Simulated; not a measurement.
**LiHPd: which structure is lowest**

2 trial structures of LiHPd are relaxed, then compared.

Method: DFT PBE, scalar-relativistic, plane waves, PAW.

### 1 Starting point

It takes space group P4/nmm (No. 129, tetragonal). The conventional cell has a = 3.289 Å, b = 3.289 Å, c = 5.394 Å, α = 90.00°, β = 90.00°, γ = 90.00°. Li (site symmetry 4mm) has 4 H at 2.47 Å and 6 Pd at 2.49 to 2.82 Å as nearest neighbours. Pd (site symmetry 4mm) has 4 H at 1.91 Å as nearest neighbours.

As a file:

```xyz
6
Lattice="3.2889 0.0000 0.0000 0.0000 3.2889 0.0000 0.0000 0.0000 5.3935" Properties=species:S:1:pos:R:3 pbc="T T T"
Li    0.0000    1.6445    3.5468
Li    1.6445    0.0000    1.8467
H     0.0000    0.0000    0.0000
H     1.6445    1.6445    0.0000
Pd    0.0000    1.6445    0.9698
Pd    1.6445    0.0000    4.4238
```

This is candidate A: RbLiS type (P4/nmm, No. 129).

### 2 Probe: one point at the start (candidate A)

input.yaml reads:

```yaml
crystal:
  lattice:
    - [3.2889002573, 0.0, 0.0]
    - [0.0, 3.2889002573, 0.0]
    - [0.0, 0.0, 5.3935287899]
  atoms:
    - { symbol: Li, position: [0.0, 0.5, 0.6576] }
    - { symbol: Li, position: [0.5, 0.0, 0.3424] }
    - { symbol: H, position: [0.0, 0.0, 0.0] }
    - { symbol: H, position: [0.5, 0.5, 0.0] }
    - { symbol: Pd, position: [0.0, 0.5, 0.1798] }
    - { symbol: Pd, position: [0.5, 0.0, 0.8202] }
basis:
  ecutwfc: 420
kpoints:
  mp_grid: { grid: [6, 6, 4] }
hamiltonian:
  xc: pbe
scf:
  occupations: { method: gaussian, width: 0.1 }
  lower_state_search: "off"
output:
  forces: true
  stress: true
  eigenvalues: true
```

Launch:

```console
dft run input.yaml --threads 1 --pin off --max-ram 2560MiB --backend cpu --events-out ev --progress --plain --runs-dir out
```

The log of the run (excerpt; [...] marks lines left out):

```text
[...]
SCF converged after 7 iterations
Free energy (F): -14387.791999 eV
[...]
E sigma→0 (E₀):  -14387.786352 eV
Entropy (-TS):   -0.011293 eV (-1.882 meV/atom)
Fermi energy:    12.237675 eV
[...]
--- Forces (eV/Å), atoms counted from 1 ---
  atom   1  Li     0.00000000     0.00000000    -0.22259841
  atom   2  Li     0.00000000     0.00000000     0.22259841
  atom   3  H      0.00000000     0.00000000     0.00000000
  atom   4  H      0.00000000     0.00000000     0.00000000
  atom   5  Pd     0.00000000     0.00000000    -0.80831147
  atom   6  Pd     0.00000000     0.00000000     0.80831147
[...]
--- Stress (GPa, compression-positive) ---
        9.691119       0.000000       0.000000
        0.000000       9.691119       0.000000
        0.000000       0.000000       5.624788
  P = ⅓ Tr σ = 8.3357 GPa (83.357 kbar)
--- Band table (eV; the first three rows and the last of 30) ---
  k-point 0: bands = ["-72.6868", "-72.6765", "-38.4860", "-38.4860", "-38.4480", "-38.4480", "-38.4255", "-38.3610", "-33.4624", "-33.4374", "2.3498", "5.1457", "7.1669", "8.3541", "8.4600", "8.4600", "8.6339", "9.1419", "9.8004", "9.8004", "9.8499", "10.6512", "12.4875", "16.0013", [...]
[...]
```

Wall time 2.5 s (1 thread of Arm Neoverse V1, shared host); peak memory 0.32 GiB.

Read-out: pressure 8.3 GPa, largest force 0.81 eV/Å, gap on this mesh none (metal). Stress or forces are large, so a loose relaxation on a coarse mesh comes first.

### 3 Rough relaxation on the coarse mesh (candidate A)

Edit input.yaml of step 2 so:

```diff
@@ -25 +25,6 @@
   eigenvalues: true
+relax:
+  adjacent_minimum: "off"
+  f_tol: 0.04
+  max_steps: 70
+  cell: { stress_tol: 0.4 }
```

Launch:

```console
dft run input.yaml --threads 1 --pin off --max-ram 2560MiB --backend cpu --events-out ev --progress --plain --runs-dir out
```

The log of the run:

```text
Warning: RAYON_NUM_THREADS=1 ignored (pool sized by the plan → 1); use --threads N
Engine: dft, aarch64-unknown-linux-gnu
Pseudopotentials: kind: paw
Pseudopotential: Li, paw, valence charge 3, recommended cutoff 420 eV (normal), Li.paw
Pseudopotential: H, paw, valence charge 1, recommended cutoff 420 eV (normal), H.paw
Pseudopotential: Pd, paw, valence charge 18, recommended cutoff 420 eV (normal), Pd.paw
Functional definition: PBE
  parameter kappa = 0.804
  parameter beta = 0.06672455060314922
  exchange = pbe_x(kappa = kappa, mu = beta*pi^2/3)
  correlation = pbe_c(beta = beta)
Crystal: 6 atoms, lattice volume = 58.341 Å³
Basis set: ecut = 420 eV, 1139 PW (Γ), exchange–correlation on 48×48×80 points (8 copies of the dense FFT grid, shifted against one another)
Bands: 28, of which v1, the nominal top of the filled ones, is band 22 counted from 1 (21 counted from 0)
Symmetry: 16 space group operations
Space group: P4/nmm (ITA 129), of the structure as read, at distance tolerance 3.9e-5 Å
k-points: 30 of 144
Non-local potential: Li, projectors of the file, l = 0: 3, l = 1: 2, l = 2: 1
Non-local potential: H, projectors of the file, l = 0: 2, l = 1: 1
Non-local potential: Pd, projectors of the file, l = 0: 2, l = 1: 2, l = 2: 2, l = 3: 1
PAW form: soft (Blöchl's): semilocal exchange-correlation on the pseudo side does not see the compensation charge
PAW one-centre angular grid: Li, 110 points (default); XC on 64 Gauss nodes
PAW one-centre angular grid: H, 110 points (default); XC on 64 Gauss nodes
PAW one-centre angular grid: Pd, 590 points (default); XC on 64 Gauss nodes
Initial density: superposition of atomic densities (neutral atoms: chi_scale 0, normalization atom), corrected by the library's trained network
Initial wavefunctions: pseudopotential atomic-orbital guess
Functional: x = pbe(κ = 0.804, μ = 0.2195149727645171), c = pbe(β = 0.06672455060314922)
SCF iter   1: F=—  HF=-14387.793136 eV  |F-HF|=—  |Δ(HF+E_count)|=         —  Δρ=5.35e-3  dr2=1.40e-2  ethr=1.77e-3  ⟨swp⟩=5.2  Hψ=3426  notcnv=0
preconditioner: auto → Kerker (q_TF=auto, 2.603 Å⁻¹)  [metal: Δε(μ)=0.024 eV  Ē_g=8.637 eV  σ=0.100 eV  W_gap=0.14  n_scr=16 (ndim 8)  ℏωp=23.8 eV  f_vac=0.000  D(μ)=2.21/eV (n_scr^D=16)]
SCF iter   2: F=—  HF=-14387.792473 eV  |F-HF|=—  |Δ(HF+E_count)|=   6.63e-4  Δρ=2.77e-3  dr2=4.56e-3  ethr=3.19e-5  ⟨swp⟩=1.2  Hψ=1136  notcnv=0
SCF iter   3: F=—  HF=-14387.792029 eV  |F-HF|=—  |Δ(HF+E_count)|=   4.45e-4  Δρ=5.50e-4  dr2=4.42e-4  ethr=1.04e-5  ⟨swp⟩=1.2  Hψ=839  notcnv=0
SCF iter   4: F=—  HF=-14387.791968 eV  |F-HF|=—  |Δ(HF+E_count)|=   6.13e-5  Δρ=2.16e-4  dr2=4.25e-5  ethr=1.01e-6  ⟨swp⟩=1.7  Hψ=919  notcnv=0
SCF iter   5: F=—  HF=-14387.791999 eV  |F-HF|=—  |Δ(HF+E_count)|=   3.13e-5  Δρ=5.57e-5  dr2=2.67e-6  ethr=9.66e-8  ⟨swp⟩=2.3  Hψ=1161  notcnv=0
SCF iter   6: F=—  HF=-14387.791999 eV  |F-HF|=—  |Δ(HF+E_count)|=   7.54e-8  Δρ=1.44e-5  dr2=1.61e-7  ethr=6.07e-9  ⟨swp⟩=2.1  Hψ=1042  notcnv=0
SCF iter   7: F=-14387.791999 eV  HF=-14387.791999 eV  |F-HF|=2.06e-9  |Δ(HF+E_count)|=   5.14e-9  Δρ=4.47e-6  dr2=1.03e-8  ethr=2.27e-10  ⟨swp⟩=6.6  Hψ=2948  notcnv=0
SCF 1 converged in 7 iterations: F = -14387.791999 eV  dr2 = 1.03e-8
relax step   1: F+E_penalty+E_count = -14387.79199878 eV  Δ(F+E_penalty+E_count) = +0.000e0 eV  max|allowed force component| = 8.083e-1 eV/Å  Δτ_max = 0.0000 Å  P = +8.336 GPa  Ω = 58.341 Å³  (7 SCF iters, dr2 threshold 1.00e-7 eV, accepted)
Crystal: 6 atoms, lattice volume = 64.257 Å³
Basis set: ecut = 420 eV, 1271 PW (Γ), exchange–correlation on 48×48×80 points (8 copies of the dense FFT grid, shifted against one another)
Initial density: handed on by an earlier stage of this run
Initial wavefunctions: those handed on with the density
iter 1 solved again at ethr=6.57e-4 eV; its pass at ethr=3.10e-3 eV (dr2=2.89e-1 eV) is discarded
SCF iter   1: F=—  HF=-14388.174266 eV  |F-HF|=—  |Δ(HF+E_count)|=         —  Δρ=1.81e-2  dr2=2.93e-1  ethr=6.57e-4  ⟨swp⟩=1.0  Hψ=4093  notcnv=0
preconditioner: auto → Kerker (q_TF=auto, 2.561 Å⁻¹)  [metal: Δε(μ)=0.101 eV  Ē_g=8.348 eV  σ=0.100 eV  W_gap=0.49  n_scr=16 (ndim 8)  ℏωp=22.7 eV  f_vac=0.000  D(μ)=1.79/eV (n_scr^D=14)]
SCF iter   2: F=—  HF=-14388.127398 eV  |F-HF|=—  |Δ(HF+E_count)|=   4.69e-2  Δρ=1.04e-2  dr2=1.13e-1  ethr=6.57e-4  ⟨swp⟩=1.4  Hψ=855  notcnv=0
SCF iter   3: F=—  HF=-14388.099541 eV  |F-HF|=—  |Δ(HF+E_count)|=   2.79e-2  Δρ=2.15e-3  dr2=1.21e-2  ethr=2.56e-4  ⟨swp⟩=2.5  Hψ=1201  notcnv=0
SCF iter   4: F=—  HF=-14388.097435 eV  |F-HF|=—  |Δ(HF+E_count)|=   2.11e-3  Δρ=8.78e-4  dr2=1.42e-3  ethr=2.74e-5  ⟨swp⟩=1.1  Hψ=950  notcnv=0
SCF iter   5: F=—  HF=-14388.097212 eV  |F-HF|=—  |Δ(HF+E_count)|=   2.23e-4  Δρ=2.72e-4  dr2=3.70e-5  ethr=3.24e-6  ⟨swp⟩=2.1  Hψ=1151  notcnv=0
SCF iter   6: F=—  HF=-14388.097237 eV  |F-HF|=—  |Δ(HF+E_count)|=   2.50e-5  Δρ=1.07e-4  dr2=5.62e-6  ethr=8.41e-8  ⟨swp⟩=2.4  Hψ=1330  notcnv=0
SCF iter   7: F=-14388.097237 eV  HF=-14388.097237 eV  |F-HF|=1.13e-8  |Δ(HF+E_count)|=   2.48e-7  Δρ=2.80e-5  dr2=5.81e-7  ethr=1.36e-9  ⟨swp⟩=4.6  Hψ=3521  notcnv=0
SCF 2 converged in 7 iterations: F = -14388.097237 eV  dr2 = 5.81e-7
relax step   2: F+E_penalty+E_count = -14388.09723714 eV  Δ(F+E_penalty+E_count) = -3.052e-1 eV  max|allowed force component| = 4.941e-1 eV/Å  Δτ_max = 0.1020 Å  P = +1.304 GPa  Ω = 64.257 Å³  energy of the carried Pulay correction = -3.716e-3 eV  (7 SCF iters, dr2 threshold 6.00e-7 eV, accepted)
Crystal: 6 atoms, lattice volume = 66.459 Å³
Basis set: ecut = 420 eV, 1279 PW (Γ), exchange–correlation on 48×48×80 points (8 copies of the dense FFT grid, shifted against one another)
iter 1 solved again at ethr=2.70e-4 eV; its pass at ethr=3.10e-3 eV (dr2=1.19e-1 eV) is discarded
SCF iter   1: F=—  HF=-14388.210356 eV  |F-HF|=—  |Δ(HF+E_count)|=         —  Δρ=1.31e-2  dr2=1.20e-1  ethr=2.70e-4  ⟨swp⟩=1.0  Hψ=4318  notcnv=0
preconditioner: auto → Kerker (q_TF=auto, 2.547 Å⁻¹)  [metal: Δε(μ)=0.058 eV  Ē_g=8.091 eV  σ=0.100 eV  W_gap=0.31  n_scr=16 (ndim 8)  ℏωp=22.3 eV  f_vac=0.000  D(μ)=2.22/eV (n_scr^D=16)]
SCF iter   2: F=—  HF=-14388.186226 eV  |F-HF|=—  |Δ(HF+E_count)|=   2.41e-2  Δρ=7.55e-3  dr2=4.13e-2  ethr=2.70e-4  ⟨swp⟩=1.0  Hψ=840  notcnv=0
SCF iter   3: F=—  HF=-14388.175025 eV  |F-HF|=—  |Δ(HF+E_count)|=   1.12e-2  Δρ=1.04e-3  dr2=9.04e-4  ethr=9.38e-5  ⟨swp⟩=2.1  Hψ=1171  notcnv=0
SCF iter   4: F=—  HF=-14388.175026 eV  |F-HF|=—  |Δ(HF+E_count)|=   1.41e-6  Δρ=4.63e-4  dr2=2.74e-4  ethr=2.06e-6  ⟨swp⟩=2.0  Hψ=1225  notcnv=0
SCF iter   5: F=—  HF=-14388.174955 eV  |F-HF|=—  |Δ(HF+E_count)|=   7.08e-5  Δρ=1.94e-4  dr2=3.99e-5  ethr=6.23e-7  ⟨swp⟩=1.5  Hψ=952  notcnv=0
SCF iter   6: F=—  HF=-14388.174949 eV  |F-HF|=—  |Δ(HF+E_count)|=   6.74e-6  Δρ=8.36e-5  dr2=8.16e-6  ethr=9.07e-8  ⟨swp⟩=2.0  Hψ=1142  notcnv=0
SCF iter   7: F=-14388.174947 eV  HF=-14388.174947 eV  |F-HF|=2.54e-7  |Δ(HF+E_count)|=   1.28e-6  Δρ=1.90e-5  dr2=4.32e-7  ethr=1.36e-9  ⟨swp⟩=3.0  Hψ=3091  notcnv=0
SCF 3 converged in 7 iterations: F = -14388.174947 eV  dr2 = 4.32e-7
relax step   3: F+E_penalty+E_count = -14388.17494709 eV  Δ(F+E_penalty+E_count) = -7.771e-2 eV  max|allowed force component| = 1.279e-1 eV/Å  Δτ_max = 0.0891 Å  P = +0.521 GPa  Ω = 66.459 Å³  energy of the carried Pulay correction = -5.009e-3 eV  (7 SCF iters, dr2 threshold 6.00e-7 eV, accepted)
Crystal: 6 atoms, lattice volume = 67.636 Å³
Basis set: ecut = 420 eV, 1295 PW (Γ), exchange–correlation on 48×48×80 points (8 copies of the dense FFT grid, shifted against one another)
iter 1 solved again at ethr=3.87e-5 eV; its pass at ethr=3.10e-3 eV (dr2=1.70e-2 eV) is discarded
SCF iter   1: F=—  HF=-14388.187338 eV  |F-HF|=—  |Δ(HF+E_count)|=         —  Δρ=5.19e-3  dr2=1.72e-2  ethr=3.87e-5  ⟨swp⟩=1.0  Hψ=4059  notcnv=0
preconditioner: auto → Kerker (q_TF=auto, 2.540 Å⁻¹)  [metal: Δε(μ)=0.057 eV  Ē_g=8.055 eV  σ=0.100 eV  W_gap=0.30  n_scr=16 (ndim 8)  ℏωp=22.1 eV  f_vac=0.000  D(μ)=2.08/eV (n_scr^D=16)]
SCF iter   2: F=—  HF=-14388.183529 eV  |F-HF|=—  |Δ(HF+E_count)|=   3.81e-3  Δρ=3.02e-3  dr2=6.44e-3  ethr=3.87e-5  ⟨swp⟩=1.0  Hψ=840  notcnv=0
SCF iter   3: F=—  HF=-14388.181571 eV  |F-HF|=—  |Δ(HF+E_count)|=   1.96e-3  Δρ=4.76e-4  dr2=5.28e-4  ethr=1.46e-5  ⟨swp⟩=2.0  Hψ=1148  notcnv=0
SCF iter   4: F=—  HF=-14388.181448 eV  |F-HF|=—  |Δ(HF+E_count)|=   1.23e-4  Δρ=2.46e-4  dr2=6.45e-5  ethr=1.20e-6  ⟨swp⟩=2.2  Hψ=1102  notcnv=0
SCF iter   5: F=—  HF=-14388.181432 eV  |F-HF|=—  |Δ(HF+E_count)|=   1.58e-5  Δρ=5.97e-5  dr2=8.67e-6  ethr=1.47e-7  ⟨swp⟩=2.3  Hψ=1202  notcnv=0
SCF iter   6: F=-14388.181430 eV  HF=-14388.181431 eV  |F-HF|=1.83e-7  |Δ(HF+E_count)|=   1.10e-6  Δρ=2.09e-5  dr2=3.61e-7  ethr=1.36e-9  ⟨swp⟩=3.6  Hψ=3221  notcnv=0
SCF 4 converged in 6 iterations: F = -14388.181430 eV  dr2 = 3.61e-7
relax step   4: F+E_penalty+E_count = -14388.18143046 eV  Δ(F+E_penalty+E_count) = -6.483e-3 eV  max|allowed force component| = 8.520e-3 eV/Å  Δτ_max = 0.0347 Å  P = +0.108 GPa  Ω = 67.636 Å³  energy of the carried Pulay correction = -5.682e-3 eV  (6 SCF iters, dr2 threshold 6.00e-7 eV, accepted)
Initial wavefunctions: pseudopotential atomic-orbital guess (no wavefunctions were taken with the density)
iter 1 solved again at ethr=4.30e-8 eV; its pass at ethr=3.10e-3 eV (dr2=1.89e-5 eV) is discarded
SCF iter   1: F=—  HF=-14388.188080 eV  |F-HF|=—  |Δ(HF+E_count)|=         —  Δρ=6.34e-4  dr2=1.41e-5  ethr=4.30e-8  ⟨swp⟩=2.5  Hψ=5226  notcnv=0
preconditioner: auto → Kerker (q_TF=auto, 2.540 Å⁻¹)  [metal: Δε(μ)=0.086 eV  Ē_g=8.020 eV  σ=0.100 eV  W_gap=0.41  n_scr=16 (ndim 8)  ℏωp=22.1 eV  f_vac=0.000  D(μ)=2.16/eV (n_scr^D=16)]
SCF iter   2: F=—  HF=-14388.188971 eV  |F-HF|=—  |Δ(HF+E_count)|=   8.91e-4  Δρ=3.29e-4  dr2=4.28e-6  ethr=3.21e-8  ⟨swp⟩=2.0  Hψ=1074  notcnv=0
SCF iter   3: F=—  HF=-14388.189275 eV  |F-HF|=—  |Δ(HF+E_count)|=   3.04e-4  Δρ=1.24e-5  dr2=9.78e-8  ethr=9.72e-9  ⟨swp⟩=2.0  Hψ=1192  notcnv=0
SCF iter   4: F=—  HF=-14388.189275 eV  |F-HF|=—  |Δ(HF+E_count)|=   2.38e-7  Δρ=5.15e-6  dr2=2.77e-8  ethr=2.22e-10  ⟨swp⟩=1.0  Hψ=842  notcnv=0
iter 5 did not close the SCF: its close was put off for the readings that it lacked (scf_convergence_deferred on its scf_iter line)
SCF iter   5: F=-14388.189275 eV  HF=-14388.189275 eV  |F-HF|=2.41e-9  |Δ(HF+E_count)|=   5.33e-8  Δρ=1.18e-6  dr2=3.50e-9  ethr=6.29e-11  ⟨swp⟩=1.4  Hψ=866  notcnv=0
SCF iter   6: F=-14388.189275 eV  HF=-14388.189275 eV  |F-HF|=1.93e-10  |Δ(HF+E_count)|=  3.78e-10  Δρ=3.71e-7  dr2=2.93e-10  ethr=7.96e-12  ⟨swp⟩=2.3  Hψ=2450  notcnv=0
SCF 5 converged in 6 iterations: F = -14388.189275 eV  dr2 = 2.93e-10
relax step   5: F+E_penalty+E_count = -14388.18927535 eV  Δ(F+E_penalty+E_count) = -7.845e-3 eV  max|allowed force component| = 8.579e-3 eV/Å  Δτ_max = 0.0000 Å  P = +0.225 GPa  Ω = 67.636 Å³  stress off target by 3.14e-1 GPa  SCF on the basis re-selected at this cell (its energy is not comparable with the rows above)  (6 SCF iters)
basis re-selected at this cell: Δ(F+E_penalty+E_count) = -7.845e-3 eV, ΔP = +0.117 GPa vs the last step (what re-selecting the basis moved, of the pressure what is left beyond the Pulay correction that the steps carried, after the strain that the cell walked since its last selection, with what the two solves' SCF thresholds leave and, on support functions, any second-order correction that the steps lacked; it is no measure of the basis error at this ecutwfc). This SCF's stress stands 3.14e-1 GPa from its target on what of the cell is left free (relax.cell.stress_tol is 4.00e-1 GPa) and its largest allowed force component is 8.58e-3 eV/Å (relax.f_tol is 4.00e-2 eV/Å): within both
SCF converged after 6 iterations
Free energy (F): -14388.189275 eV
Harris-Foulkes:  -14388.189275 eV  (|F-HF|=1.93e-10)
Internal energy: -14388.178457 eV  (E = F + TS)
E sigma→0 (E₀):  -14388.183866 eV
Entropy (-TS):   -0.010818 eV (-1.803 meV/atom)
Fermi energy:    10.032330 eV
--- Per-component energies (eV) ---
  E_band       = -770.562257
  E_kinetic    = 1100.616112
  E_local      = -6245.793125  (includes V_loc(G=0)·N_el)
  E_nonlocal   = 371.865318
  E_hartree    = 2582.527128
  E_xc         = -376.822346
  E_vxc        = -474.249966  (∫ρ·V_xc dr)
  E_paw        = -7545.213892  (= ΣΔE_a)
  E_vpaw       = -688.051978  (= ΣTr[D̂ρ^β])
  E_aug_tail   = -0.001658  (compensation charges beyond the density's cutoff)
  E_ewald      = -4275.355995
  E_smearing   = -0.010818  (= −TS)
  E_closure    = -0.000000  (closes the sum)
  Σ components = -14388.189275   (vs F -14388.189275, Δ=0.00e0)
--- Forces (eV/Å), atoms counted from 1 ---
  atom   1  Li    -0.00000000     0.00000000    -0.00857881
  atom   2  Li    -0.00000000     0.00000000     0.00857881
  atom   3  H      0.00000000     0.00000000    -0.00000000
  atom   4  H      0.00000000     0.00000000     0.00000000
  atom   5  Pd    -0.00000000     0.00000000     0.00523757
  atom   6  Pd    -0.00000000     0.00000000    -0.00523757
  max |Σ_I F_I| component: 9.49e-19 eV/Å
--- Stress (GPa, compression-positive) ---
        0.180419       0.000000       0.000000
        0.000000       0.180419       0.000000
        0.000000       0.000000       0.314114
  P = ⅓ Tr σ = 0.2250 GPa (2.250 kbar)
--- Band table (eV; the first three rows and the last of 30) ---
  k-point 0: bands = ["-74.5822", "-74.5638", "-40.3943", "-40.3943", "-40.3174", "-40.3174", "-40.3044", "-40.2459", "-35.9169", "-35.8981", "0.7653", "2.7795", "5.5901", "6.6538", "6.6538", "6.7764", "6.7803", "7.0867", "7.7362", "7.7362", "8.2484", "9.7294", "9.9427", "14.5836", "14.5836", "14.9273", "18.0584", "19.2417"]
  k-point 1: bands = ["-74.5822", "-74.5638", "-40.3943", "-40.3943", "-40.3174", "-40.3174", "-40.3043", "-40.2462", "-35.9164", "-35.8983", "0.7917", "2.7849", "5.5726", "6.6749", "6.6749", "6.7751", "6.7827", "7.0686", "7.6770", "7.6770", "8.2451", "8.3543", "11.9650", "14.9404", "15.0593", "15.0593", "17.5214", "18.5210"]
  k-point 2: bands = ["-74.5822", "-74.5638", "-40.3943", "-40.3943", "-40.3174", "-40.3174", "-40.3042", "-40.2464", "-35.9160", "-35.8984", "0.8189", "2.7903", "5.5538", "6.6982", "6.6982", "6.7754", "6.7850", "7.0506", "7.6169", "7.6169", "7.8253", "8.2419", "13.5792", "14.9535", "15.9980", "15.9980", "16.4271", "17.0007"]
  k-point 29: bands = ["-74.5718", "-74.5718", "-40.4248", "-40.4248", "-40.3186", "-40.3186", "-40.2721", "-40.2721", "-35.9047", "-35.9047", "3.3948", "3.3948", "5.6168", "5.6168", "6.8630", "6.8630", "7.5700", "7.5700", "7.7106", "7.7106", "8.6136", "8.6136", "12.2954", "12.2954", "12.6850", "12.6850", "15.1606", "15.1606"]
--- Relaxed structure (4 steps of the walk, 4 accepted, 1 SCFs on fresh bases) ---
  F+E_penalty+E_count = -14388.18927535 eV   max|allowed force component| = 8.579e-3 eV/Å   (the final SCF, on the basis selected at the relaxed cell)
  cell:  # Å, volume = 67.6364 Å³
    - [3.4838936200139, -1.6331762391560843e-34, 0.0]
    - [-1.6331762391560843e-34, 3.4838936200139, 0.0]
    - [0.0, 0.0, 5.572510545837896]
  atoms:
    - { symbol: Li, position: [-1.21234349662599e-35, 0.5000000000000001, 0.6458886158721462] }
    - { symbol: Li, position: [0.5000000000000001, -3.659904895474686e-36, 0.35411138412785365] }
    - { symbol: H, position: [-1.3953387413997242e-35, 3.6599048954746866e-36, 9.998285082639268e-34] }
    - { symbol: H, position: [0.5000000000000001, 0.5000000000000001, -1.4283264403770384e-34] }
    - { symbol: Pd, position: [2.6076822380257147e-35, 0.5000000000000001, 0.13792777897237132] }
    - { symbol: Pd, position: [0.5000000000000001, -3.659904895474686e-36, 0.8620722210276287] }
```

Wall time 15 s (1 thread of Arm Neoverse V1, shared host); peak memory 0.35 GiB.

The steps of the relaxation:

```
step  energy from step 1 (eV/cell)  largest force component (eV/Å)  pressure (GPa)  volume (Å³)
   1                        0.0000                          0.8083            8.34        58.34
   2                       -0.3052                          0.4941            1.30        64.26
   3                       -0.3829                          0.1279            0.52        66.46
   4                       -0.3894                          0.0085            0.11        67.64
   5                       -0.3973                          0.0086            0.22        67.64
```

Step 1 is the start. Step 5 repeats the geometry before it on a plane-wave basis chosen anew for that cell, so its energy need not be comparable with the rows above.

|  | before | after | change |
| --- | --- | --- | --- |
| a (Å) | 3.289 | 3.484 | +5.9 % |
| b (Å) | 3.289 | 3.484 | +5.9 % |
| c (Å) | 5.394 | 5.573 | +3.3 % |
| volume (Å³/atom) | 9.72 | 11.27 | +15.9 % |
| shortest distance (Å) | 1.909 | 1.904 | -0.3 % |
| space group (0.01 Å) | P4/nmm | P4/nmm | same |

Forces and stress were held to the start's 16 operations: a distortion of lower symmetry was not tested.

[end of part 1 of 4]
